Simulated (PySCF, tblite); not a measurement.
# SnHBr: diradical character

What do calculations give for the diradical character of SnHBr (`[Br][SnH]`)?

Programs: tblite 0.8.0 and PySCF 2.14.0, with routines of our own; each step states its level. All values are computed. Atoms count from 0.

## Step 1: The system as given

3 atoms, charge 0, high-spin multiplicity 3; geometry from: distance geometry.

## Step 2: Relaxing the molecule with GFN2-xTB, multiplicity 3

What the job is given:

```
{"job": {"kind": "relax", "method": "GFN2-xTB"}, "charge": 0, "multiplicity": 3}
Sn    -0.364100     0.776300    -0.000000
Br     1.918400    -0.266000     0.000000
H     -1.554400    -0.510200    -0.000000
```

Started as:

```bash
$ OMP_NUM_THREADS=1 python exch_run.py task.json out
```

This one command runs all jobs of the session in turn.

The log of the run:

```text
step      E/eV     max force
  0    -180.84839    1.233
  1    -180.88869    0.985
  2    -180.97175    0.348
  3    -180.98139    0.225
  4    -180.98387    0.176
  5    -180.98546    0.162
  6    -180.98780    0.127
  7    -180.98898    0.091
  8    -180.98935    0.091
  9    -180.98977    0.089
 10    -180.99083    0.134
 11    -180.99327    0.194
 12    -180.99930    0.276
 13    -181.01249    0.320
 14    -181.02669    0.183
 15    -181.02895    0.115
 16    -181.02840    0.106
 17    -181.03006    0.005
```

The steps of the relaxation:

| step | energy from step 0 (eV) | largest force (eV/Å) |
| --- | --- | --- |
| 0 | 0.0000 | 1.2332 |
| 1 | -0.0403 | 0.9852 |
| 2 | -0.1234 | 0.3483 |
| 3 | -0.1330 | 0.2252 |
| 4 | -0.1355 | 0.1761 |
| 5 | -0.1371 | 0.1621 |
| 6 | -0.1394 | 0.1266 |
| 7 | -0.1406 | 0.0908 |
| 8 | -0.1410 | 0.0911 |
| 9 | -0.1414 | 0.0890 |
| 10 | -0.1424 | 0.1337 |
| 11 | -0.1449 | 0.1940 |
| 12 | -0.1509 | 0.2765 |
| 13 | -0.1641 | 0.3204 |
| 14 | -0.1783 | 0.1833 |
| 15 | -0.1806 | 0.1151 |
| 16 | -0.1800 | 0.1065 |
| 17 | -0.1817 | 0.0051 |

Distances of close pairs at the start and the end, largest changes first:

| bond | before (Å) | after (Å) | change (Å) |
| --- | --- | --- | --- |
| Sn0–H2 | 1.753 | 1.993 | +0.241 |
| Sn0–Br1 | 2.509 | 2.658 | +0.149 |

The end geometry stands in the next job.

## Step 3: Geometry optimisation at PBE0-D3(BJ)/def2-SVP, multiplicity 3

What the job is given:

```
{"job": {"kind": "geom", "xc": "PBE0", "basis": "def2-SVP", "d3": "d3bj", "grid": 1, "mult": 3}, "charge": 0, "multiplicity": 3}
Sn    -0.469339     1.175325    -0.004159
Br     1.615851    -0.472716    -0.020888
H     -1.123650    -0.707585    -0.000060
```

The log of the run:

```text
step   0  E = -2788.40014315  max force = 0.018187
step   1  E = -2788.40297470  max force = 0.008675
step   2  E = -2788.40597126  max force = 0.023652
step   3  E = -2788.41215395  max force = 0.026191
step   4  E = -2788.41861858  max force = 0.014271
step   5  E = -2788.41988619  max force = 0.002451
step   6  E = -2788.42001121  max force = 0.000696
step   7  E = -2788.42002664  max force = 0.000548
step   8  E = -2788.42003026  max force = 0.000612
step   9  E = -2788.42003692  max force = 0.000617
step  10  E = -2788.42003864  max force = 0.000631
step  11  E = -2788.42003995  max force = 0.000645
step  12  E = -2788.42004085  max force = 0.000667
step  13  E = -2788.42004135  max force = 0.000680
optimisation converged
```

Wall time 30 s (1 thread of Arm Neoverse V2, shared host); peak memory 0.28 GiB.

Relaxation path:

| step | energy from step 0 (eV) | largest force component (eV/Å) |
| --- | --- | --- |
| 0 | 0.0000 | 0.9352 |
| 1 | -0.0771 | 0.4461 |
| 2 | -0.1586 | 1.2162 |
| 3 | -0.3268 | 1.3468 |
| 4 | -0.5027 | 0.7338 |
| 5 | -0.5372 | 0.1260 |
| 6 | -0.5406 | 0.0358 |
| 7 | -0.5411 | 0.0282 |
| 8 | -0.5412 | 0.0315 |
| 9 | -0.5413 | 0.0317 |
| 10 | -0.5414 | 0.0324 |
| 11 | -0.5414 | 0.0332 |
| 12 | -0.5414 | 0.0343 |
| 13 | -0.5415 | 0.0350 |

Distances of close pairs at the start and the end, largest changes first:

| bond | before (Å) | after (Å) | change (Å) |
| --- | --- | --- | --- |
| Sn0–H2 | 1.993 | 1.749 | -0.245 |
| Sn0–Br1 | 2.658 | 2.515 | -0.143 |

The end geometry stands in the next job.

| at the end point | value |
| --- | --- |
| dipole moment (D) | n/a |
| ⟨S²⟩ | 2.005 |

## Step 4: Optimising the geometry at PBE0-D3(BJ)/def2-SVP, multiplicity 1 (broken symmetry allowed)

What the job is given:

```
{"job": {"kind": "geom", "xc": "PBE0", "basis": "def2-SVP", "d3": "d3bj", "grid": 1, "mult": 1, "from_first": true, "bs": true}, "charge": 0, "multiplicity": 1}
Sn    -0.299085     0.728322     0.000829
Br     1.971967    -0.351691    -0.052761
H     -1.650020    -0.381607     0.026825
```

The log of the run:

```text
step   0  E = -2788.47163169  max force = 0.031593
step   1  E = -2788.47905674  max force = 0.013271
step   2  E = -2788.48194009  max force = 0.001846
step   3  E = -2788.48194953  max force = 0.000817
step   4  E = -2788.48195099  max force = 0.001180
step   5  E = -2788.48196473  max force = 0.001033
step   6  E = -2788.48197630  max force = 0.001057
step   7  E = -2788.48197986  max force = 0.001069
step   8  E = -2788.48197992  max force = 0.001069
optimisation converged
```

It took 19 s on 1 thread of Arm Neoverse V2, shared host; peak memory 0.28 GiB.

The steps of the relaxation:

| step | energy from step 0 (eV) | largest force component (eV/Å) |
| --- | --- | --- |
| 0 | 0.0000 | 1.6246 |
| 1 | -0.2020 | 0.6824 |
| 2 | -0.2805 | 0.0949 |
| 3 | -0.2808 | 0.0420 |
| 4 | -0.2808 | 0.0607 |
| 5 | -0.2812 | 0.0531 |
| 6 | -0.2815 | 0.0544 |
| 7 | -0.2816 | 0.0550 |
| 8 | -0.2816 | 0.0550 |

Close pairs (by a distance rule), those that changed most:

| bond | before (Å) | after (Å) | change (Å) |
| --- | --- | --- | --- |
| Sn0–H2 | 1.749 | 1.787 | +0.038 |
| Sn0–Br1 | 2.515 | 2.544 | +0.028 |

Where it ended (Å):

```xyz
3
BrHSn
Sn   -0.3394    0.9430    0.0197
Br    1.7761   -0.4637   -0.1101
H    -1.4138   -0.4843    0.0654
```

| at the end point | value |
| --- | --- |
| point group (found at 0.08 Å tolerance) | Cs |
| dipole moment (D) | n/a |
| ⟨S²⟩ | 0.000 |

## Step 5: Diradical character: CASSCF and SC-NEVPT2/def2-TZVP (2,2), geometry of multiplicity 3

What the job is given:

```
{"job": {"kind": "cas", "basis": "def2-TZVP", "active": "magnetic"}, "charge": 0, "high_spin_multiplicity": 3}
Sn    -0.299085     0.728322     0.000829
Br     1.971967    -0.351691    -0.052761
H     -1.650020    -0.381607     0.026825
```

Level: CASSCF and SC-NEVPT2/def2-TZVP spin states, gas phase.

The log of the run:

```text
start orbitals: natural orbitals of the high-spin HF determinant (converged)
active space: 2 electrons in 2 orbitals, 28 closed; orbitals optimised for multiplicities 3 1
macro   0  E = -2786.3644635913  dE =  0.000e+00  |g| = 1.589e-01
macro   1  E = -2786.3665969982  dE = -2.133e-03  |g| = 6.442e-02
macro   2  E = -2786.3670188163  dE = -4.218e-04  |g| = 1.657e-02
macro   3  E = -2786.3670943121  dE = -7.550e-05  |g| = 6.563e-03
macro   4  E = -2786.3671078679  dE = -1.356e-05  |g| = 2.677e-03
macro   5  E = -2786.3671093811  dE = -1.513e-06  |g| = 9.937e-04
macro   6  E = -2786.3671095676  dE = -1.865e-07  |g| = 4.128e-04
macro   7  E = -2786.3671095894  dE = -2.173e-08  |g| = 1.561e-04
CASSCF converged, mean energy = -2786.3671095894
2S+1 = 3  root 0  E(CAS) = -2786.34407204  E(NEVPT2) = -2786.89827209  occupations 1.000 1.000
2S+1 = 1  root 0  E(CAS) = -2786.39014714  E(NEVPT2) = -2786.95764187  occupations 1.925 0.075
2S+1 = 1  root 1  E(CAS) = -2786.24956808  E(NEVPT2) = -2786.86887386  occupations 1.000 1.000
2S+1 = 1  root 2  E(CAS) = -2786.14096267  E(NEVPT2) = -2786.75145715  occupations 1.925 0.075
D(spin-spin) = -0.1246 cm-1, E/D = 0.155
```

Wall time 3.3 s (1 thread of Arm Neoverse V2, shared host); peak memory 0.3 GiB.

From this job:

| quantity | value |
| --- | --- |
| low less high spin (NEVPT2) | -37.3 kcal/mol |
| diradical index y0 | 0.07 |

Mulliken spin populations of the high-spin state:

| atom | value (e) |
| --- | --- |
| Sn0 | 1.81 |
| Br1 | 0.09 |
| H2 | 0.10 |

Orbitals, density, ELF and potential are computed afterwards from the orbital file.

The spin density lies nearest to Sn0 80 %; H2 13 %; Br1 7 %.

## Step 6: Diradical character: CASSCF and SC-NEVPT2/def2-TZVP (2,2), geometry of multiplicity 3

What the job is given:

```
{"job": {"kind": "cas", "basis": "def2-TZVP", "active": "natural", "max": 6, "thr": 0.006, "orbitals": "high"}, "charge": 0, "high_spin_multiplicity": 3}
Sn    -0.299085     0.728322     0.000829
Br     1.971967    -0.351691    -0.052761
H     -1.650020    -0.381607     0.026825
```

With the program's defaults for keys left out, this is: CASSCF and SC-NEVPT2/def2-TZVP spin states, gas phase.

The log of the run:

```text
start orbitals: natural orbitals of the high-spin HF determinant (converged)
active space: 2 electrons in 2 orbitals, 28 closed; orbitals optimised for multiplicities 3
macro   0  E = -2786.3461756834  dE =  0.000e+00  |g| = 2.090e-02
macro   1  E = -2786.3463778403  dE = -2.022e-04  |g| = 1.086e-02
macro   2  E = -2786.3464997372  dE = -1.219e-04  |g| = 6.433e-03
macro   3  E = -2786.3465101187  dE = -1.038e-05  |g| = 2.962e-03
macro   4  E = -2786.3465125484  dE = -2.430e-06  |g| = 1.164e-03
macro   5  E = -2786.3465126884  dE = -1.400e-07  |g| = 4.711e-04
macro   6  E = -2786.3465127230  dE = -3.466e-08  |g| = 1.609e-04
CASSCF converged, mean energy = -2786.3465127230
2S+1 = 3  root 0  E(CAS) = -2786.34651272  E(NEVPT2) = -2786.90031349  occupations 1.000 1.000
2S+1 = 1  root 0  E(CAS) = -2786.38232540  E(NEVPT2) = -2786.95652499  occupations 1.930 0.070
2S+1 = 1  root 1  E(CAS) = -2786.26247828  E(NEVPT2) = -2786.87032515  occupations 1.000 1.000
2S+1 = 1  root 2  E(CAS) = -2786.15304156  E(NEVPT2) = -2786.75442230  occupations 1.930 0.070
D(spin-spin) = -0.1133 cm-1, E/D = 0.208
```

Run time: 1.5 s. Hardware: 1 thread of Arm Neoverse V2, shared host; peak memory 0.3 GiB.

J and the spin gap of this run are not to be taken as properties: the orbitals were optimised for multiplicity 3 alone, so the other state lies too high.

## Step 7: Diradical character: HF/def2-TZVP, geometry of multiplicity 3

What the job is given:

```
{"job": {"kind": "bs", "xc": "HF", "basis": "def2-TZVP", "rks": true, "grid": 1}, "charge": 0, "high_spin_multiplicity": 3}
Sn    -0.299085     0.728322     0.000829
Br     1.971967    -0.351691    -0.052761
H     -1.650020    -0.381607     0.026825
```

Method: HF/def2-TZVP high-spin, broken-symmetry and restricted single points, gas phase.

The log of the run:

```text
high-spin state, multiplicity 3
final grid: 32496 points
cycle   1  E = -2785.5596732378  dE = -3.777e+01  |g| = 1.554e+00  |ddm| = 2.194e+01
cycle   2  E = -2786.0822026173  dE = -5.225e-01  |g| = 8.962e-01  |ddm| = 3.377e+00
cycle   3  E = -2786.3372561996  dE = -2.551e-01  |g| = 9.489e-02  |ddm| = 9.928e-01
cycle   4  E = -2786.3457177661  dE = -8.462e-03  |g| = 3.889e-02  |ddm| = 1.804e-01
cycle   5  E = -2786.3482199794  dE = -2.502e-03  |g| = 2.089e-02  |ddm| = 8.137e-02
cycle   6  E = -2786.3498440192  dE = -1.624e-03  |g| = 8.842e-03  |ddm| = 9.343e-02
cycle   7  E = -2786.3501597655  dE = -3.157e-04  |g| = 3.811e-03  |ddm| = 4.075e-02
cycle   8  E = -2786.3502141444  dE = -5.438e-05  |g| = 1.649e-03  |ddm| = 1.809e-02
cycle   9  E = -2786.3502215454  dE = -7.401e-06  |g| = 7.781e-04  |ddm| = 5.910e-03
cycle  10  E = -2786.3502236412  dE = -2.096e-06  |g| = 3.134e-04  |ddm| = 3.714e-03
cycle  11  E = -2786.3502240229  dE = -3.817e-07  |g| = 1.216e-04  |ddm| = 1.880e-03
cycle  12  E = -2786.3502240788  dE = -5.593e-08  |g| = 5.501e-05  |ddm| = 7.517e-04
cycle  13  E = -2786.3502240896  dE = -1.076e-08  |g| = 2.895e-05  |ddm| = 2.634e-04
cycle  14  E = -2786.3502240930  dE = -3.376e-09  |g| = 1.685e-05  |ddm| = 1.539e-04
converged SCF energy = -2786.3502240930

broken-symmetry state, M_S = 0, start: spins of the second site flipped
final grid: 17832 points
cycle   1  E = -2786.3614523767  dE = -3.333e-02  |g| = 5.851e-02  |ddm| = 3.171e-01
cycle   2  E = -2786.3724339039  dE = -1.098e-02  |g| = 3.354e-02  |ddm| = 1.746e-01
cycle   3  E = -2786.3790065735  dE = -6.573e-03  |g| = 2.120e-02  |ddm| = 1.835e-01
cycle   4  E = -2786.3811855226  dE = -2.179e-03  |g| = 1.355e-02  |ddm| = 1.085e-01
cycle   5  E = -2786.3828678227  dE = -1.682e-03  |g| = 5.654e-03  |ddm| = 1.609e-01
cycle   6  E = -2786.3831656504  dE = -2.978e-04  |g| = 3.312e-03  |ddm| = 6.820e-02
cycle   7  E = -2786.3832738578  dE = -1.082e-04  |g| = 1.703e-03  |ddm| = 4.912e-02
cycle   8  E = -2786.3833054632  dE = -3.161e-05  |g| = 6.135e-04  |ddm| = 3.391e-02
cycle   9  E = -2786.3833096123  dE = -4.149e-06  |g| = 2.083e-04  |ddm| = 1.394e-02
cycle  10  E = -2786.3833099203  dE = -3.081e-07  |g| = 7.749e-05  |ddm| = 4.941e-03
cycle  11  E = -2786.3833099240  dE = -3.695e-09  |g| = 4.069e-05  |ddm| = 6.233e-04
converged SCF energy = -2786.3833099240

<S^2> high spin = 2.0144, broken symmetry = 0.1843
E(HS) - E(BS) = 7261.50 cm-1
J_noodleman = -7261.50 cm-1
J_unprojected = -3630.75 cm-1
J_yamaguchi = -3967.68 cm-1

restricted closed-shell singlet
final grid: 17832 points
cycle   1  E = -2786.3817024126  dE = -6.486e-03  |g| = 6.497e-02  |ddm| = 2.737e-01
cycle   2  E = -2786.3825360317  dE = -8.336e-04  |g| = 2.653e-02  |ddm| = 8.183e-02
cycle   3  E = -2786.3826901997  dE = -1.542e-04  |g| = 5.661e-03  |ddm| = 2.348e-02
cycle   4  E = -2786.3827333808  dE = -4.318e-05  |g| = 1.359e-03  |ddm| = 2.084e-02
cycle   5  E = -2786.3827353011  dE = -1.920e-06  |g| = 5.529e-04  |ddm| = 3.252e-03
cycle   6  E = -2786.3827356104  dE = -3.093e-07  |g| = 1.443e-04  |ddm| = 1.560e-03
cycle   7  E = -2786.3827356332  dE = -2.283e-08  |g| = 5.237e-05  |ddm| = 4.280e-04
cycle   8  E = -2786.3827356372  dE = -4.020e-09  |g| = 1.771e-05  |ddm| = 2.233e-04
converged SCF energy = -2786.3827356372
```

Wall time 2.2 s (1 thread of Arm Neoverse V2, shared host); peak memory 0.3 GiB.

J and the spin gap of this run are not to be taken as properties: the broken-symmetry state has ⟨S²⟩ 0.18 where antiparallel sites give about 1.0, so the electrons meant to stay apart are largely paired.

From this job:

| quantity | value |
| --- | --- |
| closed shell less high spin | -20.4 kcal/mol |

## Step 8: Diradical character: PBE/def2-TZVP, geometry of multiplicity 3

What the job is given:

```
{"job": {"kind": "bs", "xc": "PBE", "basis": "def2-TZVP", "rks": true, "grid": 1}, "charge": 0, "high_spin_multiplicity": 3}
Sn    -0.299085     0.728322     0.000829
Br     1.971967    -0.351691    -0.052761
H     -1.650020    -0.381607     0.026825
```

Level: PBE/def2-TZVP high-spin, broken-symmetry and restricted single points, gas phase.

The log of the run:

```text
high-spin state, multiplicity 3
final grid: 17832 points
cycle   1  E = -2788.6307658376  dE = -2.715e-02  |g| = 1.716e-01  |ddm| = 8.427e-01
cycle   2  E = -2788.6075185559  dE =  2.325e-02  |g| = 2.567e-01  |ddm| = 5.088e-01
cycle   3  E = -2788.6383929988  dE = -3.087e-02  |g| = 5.788e-02  |ddm| = 3.913e-01
cycle   4  E = -2788.6405917625  dE = -2.199e-03  |g| = 1.356e-02  |ddm| = 9.593e-02
cycle   5  E = -2788.6407416285  dE = -1.499e-04  |g| = 4.142e-03  |ddm| = 2.487e-02
cycle   6  E = -2788.6407491957  dE = -7.567e-06  |g| = 1.092e-03  |ddm| = 7.485e-03
cycle   7  E = -2788.6407502069  dE = -1.011e-06  |g| = 1.551e-04  |ddm| = 2.470e-03
cycle   8  E = -2788.6407502223  dE = -1.542e-08  |g| = 9.208e-05  |ddm| = 4.125e-04
cycle   9  E = -2788.6407502280  dE = -5.721e-09  |g| = 2.989e-05  |ddm| = 1.517e-04
converged SCF energy = -2788.6407502280

broken-symmetry state, M_S = 0, start: spins of the second site flipped
final grid: 17832 points
cycle   1  E = -2788.6876470034  dE = -5.854e-02  |g| = 1.012e-01  |ddm| = 1.062e+00
cycle   2  E = -2788.6880851420  dE = -4.381e-04  |g| = 1.085e-01  |ddm| = 2.765e-01
cycle   3  E = -2788.6938677882  dE = -5.783e-03  |g| = 5.060e-02  |ddm| = 1.880e-01
cycle   4  E = -2788.6955000414  dE = -1.632e-03  |g| = 1.251e-02  |ddm| = 7.922e-02
cycle   5  E = -2788.6956890669  dE = -1.890e-04  |g| = 6.554e-03  |ddm| = 3.943e-02
cycle   6  E = -2788.6957692357  dE = -8.017e-05  |g| = 2.377e-03  |ddm| = 3.015e-02
cycle   7  E = -2788.6957979790  dE = -2.874e-05  |g| = 9.208e-04  |ddm| = 2.957e-02
cycle   8  E = -2788.6957994051  dE = -1.426e-06  |g| = 2.577e-04  |ddm| = 5.467e-03
cycle   9  E = -2788.6957994706  dE = -6.554e-08  |g| = 9.250e-05  |ddm| = 1.206e-03
cycle  10  E = -2788.6957994775  dE = -6.871e-09  |g| = 1.884e-05  |ddm| = 2.017e-04
converged SCF energy = -2788.6957994775

<S^2> high spin = 2.0032, broken symmetry = 0.0000
E(HS) - E(BS) = 12081.91 cm-1
J_noodleman = -12081.91 cm-1
J_unprojected = -6040.96 cm-1
J_yamaguchi = -6031.36 cm-1

restricted closed-shell singlet
final grid: 17832 points
cycle   1  E = -2788.6857048178  dE =  1.951e-03  |g| = 1.843e-01  |ddm| = 4.249e-01
cycle   2  E = -2788.6658259564  dE =  1.988e-02  |g| = 3.185e-01  |ddm| = 5.956e-01
cycle   3  E = -2788.6953427767  dE = -2.952e-02  |g| = 4.371e-02  |ddm| = 4.107e-01
cycle   4  E = -2788.6957596344  dE = -4.169e-04  |g| = 1.143e-02  |ddm| = 6.133e-02
cycle   5  E = -2788.6957975975  dE = -3.796e-05  |g| = 2.833e-03  |ddm| = 1.876e-02
cycle   6  E = -2788.6957991629  dE = -1.565e-06  |g| = 8.744e-04  |ddm| = 3.264e-03
cycle   7  E = -2788.6957994750  dE = -3.121e-07  |g| = 8.913e-05  |ddm| = 1.374e-03
cycle   8  E = -2788.6957994767  dE = -1.762e-09  |g| = 5.429e-05  |ddm| = 2.440e-04
converged SCF energy = -2788.6957994767
```

It took 8.9 s on 1 thread of Arm Neoverse V2, shared host; peak memory 0.31 GiB.

The broken-symmetry state collapsed to a closed shell, so its J has no meaning.

In short:

| quantity | value |
| --- | --- |
| closed shell less high spin | -34.5 kcal/mol |

## Step 9: Diradical character: r2SCAN/def2-TZVP, geometry of multiplicity 3

What the job is given:

```
{"job": {"kind": "bs", "xc": "r2SCAN", "basis": "def2-TZVP", "rks": true, "grid": 2}, "charge": 0, "high_spin_multiplicity": 3}
Sn    -0.299085     0.728322     0.000829
Br     1.971967    -0.351691    -0.052761
H     -1.650020    -0.381607     0.026825
```

With the program's defaults for keys left out, this is: r2SCAN/def2-TZVP high-spin, broken-symmetry and restricted single points, gas phase.

The log of the run:

```text
high-spin state, multiplicity 3
final grid: 32496 points
cycle   1  E = -2789.0955677316  dE = -2.248e-02  |g| = 1.070e-01  |ddm| = 6.916e-01
cycle   2  E = -2789.0907072493  dE =  4.860e-03  |g| = 1.375e-01  |ddm| = 2.719e-01
cycle   3  E = -2789.0986497044  dE = -7.942e-03  |g| = 2.841e-02  |ddm| = 1.956e-01
cycle   4  E = -2789.0991665712  dE = -5.169e-04  |g| = 6.115e-03  |ddm| = 4.452e-02
cycle   5  E = -2789.0991965640  dE = -2.999e-05  |g| = 1.767e-03  |ddm| = 1.020e-02
cycle   6  E = -2789.0991988834  dE = -2.319e-06  |g| = 7.367e-04  |ddm| = 4.852e-03
cycle   7  E = -2789.0991994846  dE = -6.012e-07  |g| = 1.817e-04  |ddm| = 2.127e-03
cycle   8  E = -2789.0991995255  dE = -4.090e-08  |g| = 1.121e-04  |ddm| = 6.777e-04
cycle   9  E = -2789.0991995378  dE = -1.237e-08  |g| = 3.109e-05  |ddm| = 2.440e-04
cycle  10  E = -2789.0991995384  dE = -5.712e-10  |g| = 1.706e-05  |ddm| = 5.673e-05
converged SCF energy = -2789.0991995384

broken-symmetry state, M_S = 0, start: spins of the second site flipped
final grid: 32496 points
cycle   1  E = -2789.1402165883  dE = -5.611e-02  |g| = 9.367e-02  |ddm| = 9.549e-01
cycle   2  E = -2789.1432015539  dE = -2.985e-03  |g| = 7.732e-02  |ddm| = 2.212e-01
cycle   3  E = -2789.1460867724  dE = -2.885e-03  |g| = 3.416e-02  |ddm| = 1.318e-01
cycle   4  E = -2789.1469625301  dE = -8.758e-04  |g| = 1.228e-02  |ddm| = 6.318e-02
cycle   5  E = -2789.1473466091  dE = -3.841e-04  |g| = 7.488e-03  |ddm| = 5.827e-02
cycle   6  E = -2789.1476271802  dE = -2.806e-04  |g| = 4.227e-03  |ddm| = 6.123e-02
cycle   7  E = -2789.1478418429  dE = -2.147e-04  |g| = 2.073e-03  |ddm| = 8.813e-02
cycle   8  E = -2789.1478785391  dE = -3.670e-05  |g| = 1.118e-03  |ddm| = 3.958e-02
cycle   9  E = -2789.1478832894  dE = -4.750e-06  |g| = 2.998e-04  |ddm| = 1.876e-02
cycle  10  E = -2789.1478833317  dE = -4.227e-08  |g| = 1.923e-04  |ddm| = 8.459e-04
cycle  11  E = -2789.1478833601  dE = -2.848e-08  |g| = 1.512e-05  |ddm| = 4.857e-04
cycle  12  E = -2789.1478833604  dE = -2.055e-10  |g| = 6.387e-06  |ddm| = 8.594e-05
converged SCF energy = -2789.1478833604

<S^2> high spin = 2.0075, broken symmetry = 0.0000
E(HS) - E(BS) = 10684.86 cm-1
J_noodleman = -10684.86 cm-1
J_unprojected = -5342.43 cm-1
J_yamaguchi = -5322.45 cm-1

restricted closed-shell singlet
final grid: 32496 points
cycle   1  E = -2789.1428350533  dE = -2.248e-03  |g| = 1.446e-01  |ddm| = 3.693e-01
cycle   2  E = -2789.1367727775  dE =  6.062e-03  |g| = 2.068e-01  |ddm| = 3.714e-01
cycle   3  E = -2789.1475593138  dE = -1.079e-02  |g| = 3.554e-02  |ddm| = 2.513e-01
cycle   4  E = -2789.1478673582  dE = -3.080e-04  |g| = 7.367e-03  |ddm| = 4.754e-02
cycle   5  E = -2789.1478831174  dE = -1.576e-05  |g| = 1.104e-03  |ddm| = 1.076e-02
cycle   6  E = -2789.1478832787  dE = -1.613e-07  |g| = 4.580e-04  |ddm| = 1.516e-03
cycle   7  E = -2789.1478833591  dE = -8.040e-08  |g| = 5.937e-05  |ddm| = 7.257e-04
cycle   8  E = -2789.1478833601  dE = -9.459e-10  |g| = 3.027e-05  |ddm| = 1.361e-04
converged SCF energy = -2789.1478833601
```

Run time: 17 s. Hardware: 1 thread of Arm Neoverse V2, shared host; peak memory 0.33 GiB.

The broken-symmetry state collapsed to a closed shell, so its J has no meaning.

Key values:

| quantity | value |
| --- | --- |
| closed shell less high spin | -30.5 kcal/mol |

(Part 1 of 3 ends here.)
